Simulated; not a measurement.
# FeP3: which structure is lowest, part 3 of 4

Aim: relax 2 candidate structures of FeP3 by the same steps and rank them by energy.

DFT PBE, scalar-relativistic, plane waves, PAW.

## Step 5: Changing settings: ecutwfc 700 eV

Contents of input.yaml:

```yaml
crystal:
  lattice:
    - [4.3554920119, 0.0, 0.0]
    - [0.0, 4.3554920119, 0.0]
    - [0.0, 0.0, 4.3554920119]
  atoms:
    - { symbol: Fe, position: [0.0, 0.0, 0.0], spin: 0.97 }
    - { symbol: P, position: [0.5, 0.0, 0.0] }
    - { symbol: P, position: [0.0, 0.5, 0.0] }
    - { symbol: P, position: [0.0, 0.0, 0.5] }
basis:
  ecutwfc: "700 eV"
kpoints:
  mp_grid: { grid: [10, 10, 10] }
hamiltonian:
  xc: pbe
scf:
  occupations: { method: gaussian, width: 0.1 }
output:
  forces: true
  eigenvalues: true
  stress: true
magnetization:
  spin_polarized: true
relax:
  adjacent_minimum: "off"
  f_tol: 0.01
  max_steps: 80
  cell: { stress_tol: 0.05 }
```

The run is started by

```sh
$ dft run input.yaml --threads 1 --pin off --max-ram 2560MiB --backend cpu --events-out ev --progress --plain --runs-dir out
```

What it wrote:

```text
Warning: RAYON_NUM_THREADS=1 ignored (pool sized by the plan → 1); use --threads N
Engine: dft, x86_64-unknown-linux-gnu
Pseudopotentials: kind: paw
Pseudopotential: Fe, paw, valence charge 16, recommended cutoff 420 eV (normal), Fe.paw
Pseudopotential: P, paw, valence charge 5, recommended cutoff 420 eV (normal), P.paw
Functional definition: PBE
  parameter kappa = 0.804
  parameter beta = 0.06672455060314922
  exchange = pbe_x(kappa = kappa, mu = beta*pi^2/3)
  correlation = pbe_c(beta = beta)
Crystal: 4 atoms, lattice volume = 82.625 Å³
Basis set: ecut = 700 eV, 3431 PW (Γ), exchange–correlation on 80×80×80 points (8 copies of the dense FFT grid, shifted against one another)
Bands: 20, of which v1, the nominal top of the filled ones, is band 16 counted from 1 (15 counted from 0)
Symmetry: 48 space group operations
Space group: Pm-3m (ITA 221), of the structure as read, at distance tolerance 4.4e-5 Å
Magnetic group: BNS 221.92 (UNI 1594), of the structure as read, at distance tolerance 4.4e-5 Å
k-points: 56 of 1000
Non-local potential: Fe, projectors of the file, l = 0: 3, l = 1: 2, l = 2: 3, l = 3: 1
Non-local potential: P, projectors of the file, l = 0: 2, l = 1: 2, l = 2: 2
PAW form: soft (Blöchl's): semilocal exchange-correlation on the pseudo side does not see the compensation charge
PAW one-centre angular grid: Fe, 590 points (default); XC on 64 Gauss nodes
PAW one-centre angular grid: P, 110 points (default); XC on 64 Gauss nodes
Initial density: superposition of atomic densities (chi_scale 0.1, normalization cell)
Starting moments: Σ|m| = 0.97 μB on 1 of 4 sites
Initial wavefunctions: pseudopotential atomic-orbital guess
Functional: x = pbe(κ = 0.804, μ = 0.2195149727645171), c = pbe(β = 0.06672455060314922)
SCF iter   1: F=—  HF=-6743.152648 eV  |F-HF|=—  |Δ(HF+E_count)|=         —  Δρ=3.16e-2 (↑1.73e-2 ↓3.16e-2)  dr2=1.37e0  dr2_m=1.06e-1  M=1.154 μB ∫|m|=1.246 μB  β_m=0.30  ethr=3.10e-3  ⟨swp⟩=7.4  Hψ=12605  notcnv=0
Mixer restart at iter 1: flushing history
preconditioner: auto → Kerker (q_TF=auto, 2.317 Å⁻¹)  [metal: Δε(μ)=0.004 eV  Ē_g=6.451 eV  σ=0.100 eV  W_gap=0.02  n_scr=18 (ndim 8)  ℏωp=19.6 eV  f_vac=0.043  D(μ)=3.60/eV (n_scr^D=26)]
spin=Collinear: Kerker preconditioning applied to the charge; magnetization (m = ρ↑ − ρ↓) channel mixes plain (no charge-response kernel on spin).
SCF iter   2: F=—  HF=-6742.888842 eV  |F-HF|=—  |Δ(HF+E_count)|=   2.64e-1  Δρ=1.85e-2 (↑1.85e-2 ↓1.50e-2)  dr2=1.41e0  dr2_m=6.36e-2  M=1.132 μB ∫|m|=1.253 μB  β_m=0.41  ethr=3.10e-3  ⟨swp⟩=2.1  Hψ=3516  notcnv=0  defer=3
SCF iter   3: F=—  HF=-6744.003921 eV  |F-HF|=—  |Δ(HF+E_count)|=    1.12e0  Δρ=1.34e-2 (↑1.34e-2 ↓1.16e-2)  dr2=1.05e0  dr2_m=2.33e-2  M=1.116 μB ∫|m|=1.272 μB  β_m=0.44  ethr=3.10e-3  ⟨swp⟩=2.2  Hψ=3533  notcnv=0
SCF iter   4: F=—  HF=-6744.732371 eV  |F-HF|=—  |Δ(HF+E_count)|=   7.28e-1  Δρ=5.98e-3 (↑5.36e-3 ↓5.98e-3)  dr2=2.82e-1  dr2_m=1.72e-3  M=1.087 μB ∫|m|=1.294 μB  β_m=0.67  ethr=3.10e-3  ⟨swp⟩=2.8  Hψ=4546  notcnv=0
SCF iter   5: F=—  HF=-6744.613676 eV  |F-HF|=—  |Δ(HF+E_count)|=         —  Δρ=9.12e-3 (↑9.12e-3 ↓7.06e-3)  dr2=1.93e-1  dr2_m=1.09e-3  M=1.061 μB ∫|m|=1.308 μB  β_m=0.67  ethr=9.10e-4  ⟨swp⟩=3.7  Hψ=4720  notcnv=0  defer=4
Mixer restart at iter 5: flushing history
SCF iter   6: F=—  HF=-6744.750576 eV  |F-HF|=—  |Δ(HF+E_count)|=   1.37e-1  Δρ=8.46e-3 (↑8.46e-3 ↓6.02e-3)  dr2=1.08e-1  dr2_m=1.24e-3  M=1.077 μB ∫|m|=1.320 μB  β_m=0.53  ethr=6.22e-4  ⟨swp⟩=2.9  Hψ=5392  notcnv=0
SCF iter   7: F=—  HF=-6744.705669 eV  |F-HF|=—  |Δ(HF+E_count)|=   4.49e-2  Δρ=3.68e-3 (↑2.49e-3 ↓3.68e-3)  dr2=3.67e-2  dr2_m=3.14e-4  M=1.083 μB ∫|m|=1.329 μB  β_m=0.62  ethr=3.49e-4  ⟨swp⟩=2.4  Hψ=4512  notcnv=0
SCF iter   8: F=—  HF=-6744.717681 eV  |F-HF|=—  |Δ(HF+E_count)|=   1.20e-2  Δρ=1.49e-3 (↑1.49e-3 ↓6.03e-4)  dr2=2.88e-3  dr2_m=2.36e-4  M=1.095 μB ∫|m|=1.343 μB  β_m=0.81  ethr=1.18e-4  ⟨swp⟩=2.2  Hψ=3915  notcnv=0
SCF iter   9: F=—  HF=-6744.718602 eV  |F-HF|=—  |Δ(HF+E_count)|=   9.22e-4  Δρ=6.87e-4 (↑6.87e-4 ↓3.53e-4)  dr2=1.00e-3  dr2_m=3.56e-5  M=1.094 μB ∫|m|=1.344 μB  β_m=0.91  ethr=9.30e-6  ⟨swp⟩=2.1  Hψ=3077  notcnv=0
SCF iter  10: F=—  HF=-6744.719412 eV  |F-HF|=—  |Δ(HF+E_count)|=   8.10e-4  Δρ=3.02e-4 (↑3.02e-4 ↓2.74e-4)  dr2=3.33e-4  dr2_m=2.43e-7  M=1.096 μB ∫|m|=1.348 μB  β_m=0.95  ethr=3.24e-6  ⟨swp⟩=2.1  Hψ=3279  notcnv=0
SCF iter  11: F=—  HF=-6744.719535 eV  |F-HF|=—  |Δ(HF+E_count)|=   1.23e-4  Δρ=6.14e-5 (↑5.37e-5 ↓6.14e-5)  dr2=1.26e-5  dr2_m=2.28e-8  M=1.097 μB ∫|m|=1.349 μB  β_m=0.97  ethr=1.07e-6  ⟨swp⟩=2.0  Hψ=3246  notcnv=0
SCF iter  12: F=—  HF=-6744.719541 eV  |F-HF|=—  |Δ(HF+E_count)|=   6.19e-6  Δρ=2.44e-5 (↑1.08e-5 ↓2.44e-5)  dr2=1.17e-6  dr2_m=3.91e-8  M=1.097 μB ∫|m|=1.350 μB  β_m=0.99  ethr=4.05e-8  ⟨swp⟩=2.3  Hψ=3592  notcnv=0
SCF iter  13: F=—  HF=-6744.719542 eV  |F-HF|=—  |Δ(HF+E_count)|=   3.29e-7  Δρ=1.24e-5 (↑6.03e-6 ↓1.24e-5)  dr2=2.98e-7  dr2_m=8.33e-9  M=1.097 μB ∫|m|=1.350 μB  β_m=0.99  ethr=3.78e-9  ⟨swp⟩=2.1  Hψ=3033  notcnv=0
SCF iter  14: F=—  HF=-6744.719542 eV  |F-HF|=—  |Δ(HF+E_count)|=   9.84e-9  Δρ=3.18e-6 (↑7.34e-7 ↓3.18e-6)  dr2=1.25e-8  dr2_m=1.45e-9  M=1.097 μB ∫|m|=1.350 μB  β_m=0.93  ethr=9.61e-10  ⟨swp⟩=2.1  Hψ=3109  notcnv=0
SCF iter  15: F=-6744.719542 eV  HF=-6744.719542 eV  |F-HF|=2.84e-8  |Δ(HF+E_count)|=   1.87e-9  Δρ=3.98e-6 (↑1.82e-6 ↓3.98e-6)  dr2=3.07e-8  dr2_m=9.42e-10  M=1.097 μB ∫|m|=1.350 μB  ethr=4.03e-11  ⟨swp⟩=3.7  Hψ=8918  notcnv=0
SCF 1 converged in 15 iterations: F = -6744.719542 eV  dr2 = 3.07e-8
relax step   1: F+E_penalty+E_count = -6744.71954178 eV  Δ(F+E_penalty+E_count) = +0.000e0 eV  max|allowed force component| = 1.118e-30 eV/Å  Δτ_max = 0.0000 Å  P = +0.958 GPa  Ω = 82.625 Å³  (15 SCF iters, dr2 threshold 1.00e-7 eV, accepted)
Crystal: 4 atoms, lattice volume = 83.234 Å³
Initial density: handed on by an earlier stage of this run
Starting moments: Σ|m| = 0.97 μB on 1 of 4 sites; this step starts from the density that it was given
Initial wavefunctions: those handed on with the density
iter 1 solved again at ethr=2.68e-6 eV; its pass at ethr=3.10e-3 eV (dr2=8.30e-4 eV) is discarded
SCF iter   1: F=—  HF=-6744.721795 eV  |F-HF|=—  |Δ(HF+E_count)|=         —  Δρ=7.79e-4 (↑7.79e-4 ↓3.24e-4)  dr2=7.52e-4  dr2_m=5.17e-5  M=1.104 μB ∫|m|=1.358 μB  β_m=0.65  ethr=2.68e-6  ⟨swp⟩=2.0  Hψ=14166  notcnv=0
preconditioner: auto → Kerker (q_TF=auto, 2.075 Å⁻¹)  [metal: Δε(μ)=0.006 eV  Ē_g=6.221 eV  σ=0.100 eV  W_gap=0.03  n_scr=18 (ndim 8)  ℏωp=19.5 eV  f_vac=0.065  D(μ)=3.16/eV (n_scr^D=26)]
spin=Collinear: Kerker preconditioning applied to the charge; magnetization (m = ρ↑ − ρ↓) channel mixes plain (no charge-response kernel on spin).
SCF iter   2: F=—  HF=-6744.721063 eV  |F-HF|=—  |Δ(HF+E_count)|=   7.32e-4  Δρ=5.59e-4 (↑5.59e-4 ↓4.76e-4)  dr2=6.24e-4  dr2_m=2.40e-6  M=1.102 μB ∫|m|=1.357 μB  β_m=0.34  ethr=2.42e-6  ⟨swp⟩=2.0  Hψ=4083  notcnv=0
SCF iter   3: F=—  HF=-6744.721440 eV  |F-HF|=—  |Δ(HF+E_count)|=   3.77e-4  Δρ=2.21e-4 (↑1.09e-4 ↓2.21e-4)  dr2=7.31e-5  dr2_m=1.35e-5  M=1.104 μB ∫|m|=1.359 μB  β_m=0.67  ethr=2.01e-6  ⟨swp⟩=2.3  Hψ=3445  notcnv=0
SCF iter   4: F=—  HF=-6744.721727 eV  |F-HF|=—  |Δ(HF+E_count)|=   2.87e-4  Δρ=2.97e-4 (↑6.95e-5 ↓2.97e-4)  dr2=1.13e-4  dr2_m=2.18e-5  M=1.107 μB ∫|m|=1.362 μB  β_m=0.11  ethr=2.36e-7  ⟨swp⟩=2.6  Hψ=3840  notcnv=0
SCF iter   5: F=—  HF=-6744.721860 eV  |F-HF|=—  |Δ(HF+E_count)|=   1.34e-4  Δρ=2.01e-4 (↑2.01e-4 ↓1.51e-4)  dr2=3.57e-5  dr2_m=1.98e-5  M=1.108 μB ∫|m|=1.364 μB  β_m=0.23  ethr=2.36e-7  ⟨swp⟩=2.0  Hψ=3357  notcnv=0
SCF iter   6: F=—  HF=-6744.722030 eV  |F-HF|=—  |Δ(HF+E_count)|=   1.69e-4  Δρ=1.20e-4 (↑1.20e-4 ↓4.76e-5)  dr2=1.46e-5  dr2_m=3.27e-6  M=1.113 μB ∫|m|=1.370 μB  β_m=0.57  ethr=1.15e-7  ⟨swp⟩=2.9  Hψ=4387  notcnv=0
SCF iter   7: F=—  HF=-6744.722040 eV  |F-HF|=—  |Δ(HF+E_count)|=   1.02e-5  Δρ=1.72e-5 (↑1.72e-5 ↓1.62e-5)  dr2=1.25e-6  dr2_m=9.03e-9  M=1.116 μB ∫|m|=1.375 μB  β_m=0.79  ethr=4.72e-8  ⟨swp⟩=2.7  Hψ=4248  notcnv=0
SCF iter   8: F=—  HF=-6744.722044 eV  |F-HF|=—  |Δ(HF+E_count)|=   3.93e-6  Δρ=1.45e-5 (↑6.47e-6 ↓1.45e-5)  dr2=4.89e-7  dr2_m=2.00e-8  M=1.116 μB ∫|m|=1.374 μB  β_m=0.89  ethr=4.03e-9  ⟨swp⟩=2.5  Hψ=3684  notcnv=0
SCF iter   9: F=—  HF=-6744.722045 eV  |F-HF|=—  |Δ(HF+E_count)|=   1.75e-6  Δρ=2.46e-6 (↑1.84e-6 ↓2.46e-6)  dr2=2.69e-8  dr2_m=1.75e-10  M=1.115 μB ∫|m|=1.374 μB  β_m=0.95  ethr=1.58e-9  ⟨swp⟩=3.1  Hψ=4643  notcnv=0
SCF iter  10: F=-6744.722045 eV  HF=-6744.722045 eV  |F-HF|=5.87e-8  |Δ(HF+E_count)|=   6.89e-8  Δρ=4.90e-6 (↑3.09e-6 ↓4.90e-6)  dr2=6.68e-8  dr2_m=7.24e-10  M=1.115 μB ∫|m|=1.374 μB  ethr=8.68e-11  ⟨swp⟩=3.5  Hψ=10025  notcnv=0
SCF 2 converged in 10 iterations: F = -6744.722045 eV  dr2 = 6.68e-8
relax step   2: F+E_penalty+E_count = -6744.72204540 eV  Δ(F+E_penalty+E_count) = -2.504e-3 eV  max|allowed force component| = 4.910e-31 eV/Å  Δτ_max = 0.0000 Å  P = +0.370 GPa  Ω = 83.234 Å³  energy of the carried Pulay correction = -1.267e-5 eV  (10 SCF iters, dr2 threshold 4.00e-7 eV, accepted)
Crystal: 4 atoms, lattice volume = 83.623 Å³
iter 1 solved again at ethr=1.09e-6 eV; its pass at ethr=3.10e-3 eV (dr2=3.37e-4 eV) is discarded
SCF iter   1: F=—  HF=-6744.722408 eV  |F-HF|=—  |Δ(HF+E_count)|=         —  Δρ=5.26e-4 (↑5.26e-4 ↓1.78e-4)  dr2=2.95e-4  dr2_m=3.15e-5  M=1.121 μB ∫|m|=1.380 μB  β_m=0.65  ethr=1.09e-6  ⟨swp⟩=2.0  Hψ=14101  notcnv=0
preconditioner: auto → Kerker (q_TF=auto, 2.073 Å⁻¹)  [metal: Δε(μ)=0.014 eV  Ē_g=6.206 eV  σ=0.100 eV  W_gap=0.08  n_scr=18 (ndim 8)  ℏωp=19.5 eV  f_vac=0.067  D(μ)=3.18/eV (n_scr^D=26)]
spin=Collinear: Kerker preconditioning applied to the charge; magnetization (m = ρ↑ − ρ↓) channel mixes plain (no charge-response kernel on spin).
SCF iter   2: F=—  HF=-6744.722108 eV  |F-HF|=—  |Δ(HF+E_count)|=   3.00e-4  Δρ=3.35e-4 (↑3.35e-4 ↓3.10e-4)  dr2=2.45e-4  dr2_m=5.05e-7  M=1.119 μB ∫|m|=1.379 μB  β_m=0.34  ethr=9.52e-7  ⟨swp⟩=2.0  Hψ=4021  notcnv=0
SCF iter   3: F=—  HF=-6744.722260 eV  |F-HF|=—  |Δ(HF+E_count)|=   1.52e-4  Δρ=1.62e-4 (↑8.13e-5 ↓1.62e-4)  dr2=3.05e-5  dr2_m=8.70e-6  M=1.121 μB ∫|m|=1.381 μB  β_m=0.67  ethr=7.90e-7  ⟨swp⟩=2.3  Hψ=3475  notcnv=0
SCF iter   4: F=—  HF=-6744.722376 eV  |F-HF|=—  |Δ(HF+E_count)|=   1.16e-4  Δρ=1.96e-4 (↑6.19e-5 ↓1.96e-4)  dr2=4.24e-5  dr2_m=1.15e-5  M=1.123 μB ∫|m|=1.383 μB  β_m=0.05  ethr=9.83e-8  ⟨swp⟩=2.7  Hψ=3972  notcnv=0
SCF iter   5: F=—  HF=-6744.722398 eV  |F-HF|=—  |Δ(HF+E_count)|=   2.23e-5  Δρ=1.26e-4 (↑1.22e-4 ↓1.26e-4)  dr2=1.61e-5  dr2_m=1.03e-5  M=1.123 μB ∫|m|=1.383 μB  β_m=0.16  ethr=9.83e-8  ⟨swp⟩=2.0  Hψ=3004  notcnv=0
SCF iter   6: F=—  HF=-6744.722498 eV  |F-HF|=—  |Δ(HF+E_count)|=   1.00e-4  Δρ=1.45e-4 (↑1.41e-4 ↓1.45e-4)  dr2=9.24e-6  dr2_m=1.44e-5  M=1.128 μB ∫|m|=1.389 μB  β_m=0.76  ethr=5.20e-8  ⟨swp⟩=3.7  Hψ=5363  notcnv=0
SCF iter   7: F=—  HF=-6744.722497 eV  |F-HF|=—  |Δ(HF+E_count)|=   5.89e-7  Δρ=1.55e-5 (↑1.30e-5 ↓1.55e-5)  dr2=1.58e-7  dr2_m=1.37e-8  M=1.129 μB ∫|m|=1.391 μB  β_m=0.88  ethr=2.98e-8  ⟨swp⟩=2.0  Hψ=3978  notcnv=0
SCF iter   8: F=—  HF=-6744.722498 eV  |F-HF|=—  |Δ(HF+E_count)|=   1.68e-7  Δρ=9.45e-6 (↑9.45e-6 ↓7.45e-6)  dr2=2.86e-7  dr2_m=1.23e-9  M=1.129 μB ∫|m|=1.391 μB  β_m=0.88  ethr=5.09e-10  ⟨swp⟩=2.9  Hψ=4423  notcnv=0
SCF iter   9: F=—  HF=-6744.722498 eV  |F-HF|=—  |Δ(HF+E_count)|=   3.59e-7  Δρ=1.31e-5 (↑5.77e-6 ↓1.31e-5)  dr2=3.53e-7  dr2_m=1.13e-8  M=1.129 μB ∫|m|=1.391 μB  β_m=0.94  ethr=5.09e-10  ⟨swp⟩=2.6  Hψ=4308  notcnv=0
SCF iter  10: F=-6744.722498 eV  HF=-6744.722498 eV  |F-HF|=2.86e-9  |Δ(HF+E_count)|=   5.32e-9  Δρ=3.79e-7 (↑3.79e-7 ↓3.39e-7)  dr2=1.34e-9  dr2_m=3.70e-12  M=1.129 μB ∫|m|=1.391 μB  ethr=5.09e-10  ⟨swp⟩=4.6  Hψ=9646  notcnv=0
SCF 3 converged in 10 iterations: F = -6744.722498 eV  dr2 = 1.34e-9
relax step   3: F+E_penalty+E_count = -6744.72249802 eV  Δ(F+E_penalty+E_count) = -4.526e-4 eV  max|allowed force component| = 3.739e-31 eV/Å  Δτ_max = 0.0000 Å  P = +0.012 GPa  Ω = 83.623 Å³  energy of the carried Pulay correction = -2.069e-5 eV  (10 SCF iters, dr2 threshold 3.43e-7 eV, accepted)
Initial wavefunctions: pseudopotential atomic-orbital guess (no wavefunctions were taken with the density)
iter 1 solved again at ethr=2.41e-7 eV; its pass at ethr=3.10e-3 eV (dr2=7.47e-5 eV) is discarded
SCF iter   1: F=—  HF=-6744.722372 eV  |F-HF|=—  |Δ(HF+E_count)|=         —  Δρ=2.83e-5 (↑2.83e-5 ↓2.13e-5)  dr2=2.79e-8  dr2_m=1.20e-8  M=1.129 μB ∫|m|=1.391 μB  β_m=0.65  ethr=2.41e-7  ⟨swp⟩=4.0  Hψ=20406  notcnv=0
eigensolver tolerance schedule: the retry pair's looser diagonalisation over-reported the residual by 2672.24 of it (diagonalisation noise at 0.26 of the residual, at the tolerance the schedule requests for it); recorded, not acted on — ethr = c·dr2/N_el stays at c = 1.0e-1
preconditioner: auto → Kerker (q_TF=auto, 2.074 Å⁻¹)  [metal: Δε(μ)=0.009 eV  Ē_g=6.206 eV  σ=0.100 eV  W_gap=0.05  n_scr=18 (ndim 8)  ℏωp=19.5 eV  f_vac=0.066  D(μ)=3.18/eV (n_scr^D=26)]
spin=Collinear: Kerker preconditioning applied to the charge; magnetization (m = ρ↑ − ρ↓) channel mixes plain (no charge-response kernel on spin).
SCF iter   2: F=—  HF=-6744.722504 eV  |F-HF|=—  |Δ(HF+E_count)|=   1.32e-4  Δρ=1.00e-5 (↑1.00e-5 ↓7.59e-6)  dr2=5.14e-9  dr2_m=1.51e-9  M=1.129 μB ∫|m|=1.391 μB  β_m=0.65  ethr=9.01e-11  ⟨swp⟩=3.3  Hψ=5250  notcnv=0
SCF iter   3: F=—  HF=-6744.722520 eV  |F-HF|=—  |Δ(HF+E_count)|=   1.61e-5  Δρ=1.23e-6 (↑1.23e-6 ↓7.85e-7)  dr2=2.75e-9  dr2_m=4.15e-11  M=1.129 μB ∫|m|=1.391 μB  β_m=0.57  ethr=1.66e-11  ⟨swp⟩=2.4  Hψ=3529  notcnv=0
SCF iter   4: F=—  HF=-6744.722519 eV  |F-HF|=—  |Δ(HF+E_count)|=   1.34e-6  Δρ=4.38e-7 (↑3.52e-7 ↓4.38e-7)  dr2=6.54e-10  dr2_m=9.20e-12  M=1.129 μB ∫|m|=1.391 μB  β_m=0.78  ethr=8.87e-12  ⟨swp⟩=2.2  Hψ=3437  notcnv=0
SCF iter   5: F=—  HF=-6744.722519 eV  |F-HF|=—  |Δ(HF+E_count)|=   5.48e-9  Δρ=3.75e-7 (↑3.67e-7 ↓3.75e-7)  dr2=1.84e-10  dr2_m=7.33e-11  M=1.129 μB ∫|m|=1.391 μB  β_m=0.89  ethr=2.11e-12  ⟨swp⟩=2.6  Hψ=3948  notcnv=0
SCF iter   6: F=—  HF=-6744.722519 eV  |F-HF|=—  |Δ(HF+E_count)|=   2.93e-9  Δρ=4.03e-7 (↑4.03e-7 ↓1.28e-7)  dr2=6.91e-11  dr2_m=4.18e-11  M=1.129 μB ∫|m|=1.391 μB  β_m=0.95  ethr=1.00e-12  ⟨swp⟩=2.7  Hψ=4015  notcnv=0
SCF iter   7: F=—  HF=-6744.722519 eV  |F-HF|=—  |Δ(HF+E_count)|=  3.35e-10  Δρ=4.10e-8 (↑3.29e-8 ↓4.10e-8)  dr2=5.74e-12  dr2_m=6.39e-14  M=1.129 μB ∫|m|=1.391 μB  β_m=0.97  ethr=1.00e-12  ⟨swp⟩=2.1  Hψ=3007  notcnv=0
SCF iter   8: F=-6744.722519 eV  HF=-6744.722519 eV  |F-HF|=3.09e-11  |Δ(HF+E_count)|=  1.00e-11  Δρ=1.32e-7 (↑6.24e-8 ↓1.32e-7)  dr2=3.74e-11  dr2_m=9.89e-13  M=1.129 μB ∫|m|=1.391 μB  ethr=1.00e-12  ⟨swp⟩=4.1  Hψ=8766  notcnv=0
SCF 4 converged in 8 iterations: F = -6744.722519 eV  dr2 = 3.74e-11
relax step   4: F+E_penalty+E_count = -6744.72251915 eV  Δ(F+E_penalty+E_count) = -2.114e-5 eV  max|allowed force component| = 4.540e-31 eV/Å  Δτ_max = 0.0000 Å  P = +0.012 GPa  Ω = 83.623 Å³  stress off target by 1.20e-2 GPa  SCF on the basis re-selected at this cell (its energy is not comparable with the rows above)  (8 SCF iters)
basis re-selected at this cell: Δ(F+E_penalty+E_count) = -2.114e-5 eV, ΔP = +0.000 GPa vs the last step (what re-selecting the basis moved, of the pressure what is left beyond the Pulay correction that the steps carried, after the strain that the cell walked since its last selection, with what the two solves' SCF thresholds leave and, on support functions, any second-order correction that the steps lacked; it is no measure of the basis error at this ecutwfc). This SCF's stress stands 1.20e-2 GPa from its target on what of the cell is left free (relax.cell.stress_tol is 5.00e-2 GPa) and its largest allowed force component is 4.54e-31 eV/Å (relax.f_tol is 1.00e-2 eV/Å): within both
SCF converged after 8 iterations
Magnetization: 1.1288 μB (16.0644 up, 14.9356 down)
Absolute magnetization: 1.3907 μB (∫|ρ↑−ρ↓|, with the PAW one-centre terms)
Spin contamination: 0.0886 ħ² per cell (⟨S²⟩ above its minimum at these occupations)
Per-site moments (μB) at R_I (Å): [(1.0655649336310458, 0.9019219661244534), (-0.01066356392527532, 0.9019219661244534), (-0.010663563925275685, 0.9019219661244534), (-0.010663563925275498, 0.9019219661244534)]
Free energy (F): -6744.722519 eV
Harris-Foulkes:  -6744.722519 eV  (|F-HF|=3.09e-11)
Internal energy: -6744.706642 eV  (E = F + TS)
E sigma→0 (E₀):  -6744.714580 eV
Entropy (-TS):   -0.015877 eV (-3.969 meV/atom)
Fermi energy:    6.745126 eV
--- Per-component energies (eV) ---
  E_band       = -404.703047
  E_kinetic    = 559.994898
  E_local      = -4334.922211  (includes V_loc(G=0)·N_el)
  E_nonlocal   = 316.604081
  E_hartree    = 1851.473048
  E_xc         = -299.021448
  E_vxc        = -329.857586  (∫ρ·V_xc dr)
  E_paw        = -3072.907205  (= ΣΔE_a)
  E_vpaw       = -319.468758  (= ΣTr[D̂ρ^β])
  E_aug_tail   = -0.000063  (compensation charges beyond the density's cutoff)
  E_ewald      = -1765.927742
  E_smearing   = -0.015877  (= −TS)
  E_closure    = -0.000000  (closes the sum)
  Σ components = -6744.722519   (vs F -6744.722519, Δ=0.00e0)
--- Forces (eV/Å), atoms counted from 1 ---
  atom   1  Fe     0.00000000     0.00000000    -0.00000000
  atom   2  P     -0.00000000    -0.00000000     0.00000000
  atom   3  P     -0.00000000     0.00000000    -0.00000000
  atom   4  P      0.00000000     0.00000000     0.00000000
  max |Σ_I F_I| component: 2.14e-31 eV/Å
--- Stress (GPa, compression-positive) ---
        0.011990       0.000000      -0.000000
       -0.000000       0.011990      -0.000000
       -0.000000      -0.000000       0.011990
  P = ⅓ Tr σ = 0.0120 GPa (0.120 kbar)
--- Band table (eV; the first three rows and the last of 112) ---
  k-point 0 ↑: bands = ["-81.4382", "-47.5432", "-47.5432", "-47.5432", "-6.4263", "-2.7110", "-2.7110", "2.1432", "2.1432", "2.1432", "3.8020", "3.8020", "3.8020", "5.7196", "5.7196", "6.9347", "6.9347", "6.9347", "8.3828", "8.3828"]
  k-point 1 ↑: bands = ["-81.4382", "-47.5433", "-47.5432", "-47.5432", "-6.3679", "-2.7967", "-2.7005", "2.0540", "2.1765", "2.1765", "3.7500", "3.7500", "3.8042", "5.7202", "5.7864", "6.8066", "6.9605", "6.9605", "8.2623", "8.3275"]
  k-point 2 ↑: bands = ["-81.4382", "-47.5436", "-47.5432", "-47.5432", "-6.1992", "-3.0433", "-2.6724", "1.8846", "2.2746", "2.2746", "3.6044", "3.6044", "3.8099", "5.7220", "5.8214", "6.5018", "7.0269", "7.0269", "8.0342", "8.1927"]
  k-point 55 ↓: bands = ["-80.1655", "-46.3066", "-46.3066", "-46.3066", "-3.4178", "-3.4178", "-3.4178", "-0.6057", "1.7493", "1.7493", "1.7493", "2.6077", "2.6077", "7.0760", "7.0760", "7.0760", "9.5377", "9.5377", "9.5377", "9.6789"]
--- Relaxed structure (3 steps of the walk, 3 accepted, 1 SCFs on fresh bases) ---
  F+E_penalty+E_count = -6744.72251915 eV   max|allowed force component| = 4.540e-31 eV/Å   (the final SCF, on the basis selected at the relaxed cell)
  cell:  # Å, volume = 83.6229 Å³
    - [4.372954987270077, -1.0432120532097527e-34, -3.209883240645393e-35]
    - [-8.827178911774831e-35, 4.372954987270077, 0.0]
    - [-3.209883240645393e-35, 0.0, 4.372954987270077]
  atoms:
    - { symbol: Fe, position: [-3.418579363599698e-38, 3.148691519296876e-39, 1.7992522967878265e-39] }
    - { symbol: P, position: [0.5, -2.249065371134258e-39, -1.799252296526404e-39] }
    - { symbol: P, position: [-5.397756889590571e-39, 0.5, -1.7992522966307315e-39] }
    - { symbol: P, position: [-2.698878444826958e-38, 2.65389713756142e-38, 0.5] }
```

Wall time 81 s (1 thread of Intel Xeon 6975P-C (Granite Rapids), shared host); peak memory 0.67 GiB.

```
    run     ending  energy change  pressure (GPa)  gap (eV)  abs. moment (μB)  force (eV/Å)  cycles  time
 step 4  converged              0             0.0      0.00              1.39          0.00       -  42 s
variant  converged  -1.2 meV/atom             0.0      0.00              1.39          0.00       -  81 s
```

Changing the cutoff moves the energy by -1.2 meV/atom. More plane waves (700 against 420 eV) lower the energy, so the reference carries about that much basis error. Cost: 81 s against 42 s.

(Continued in part 4 of 4.)
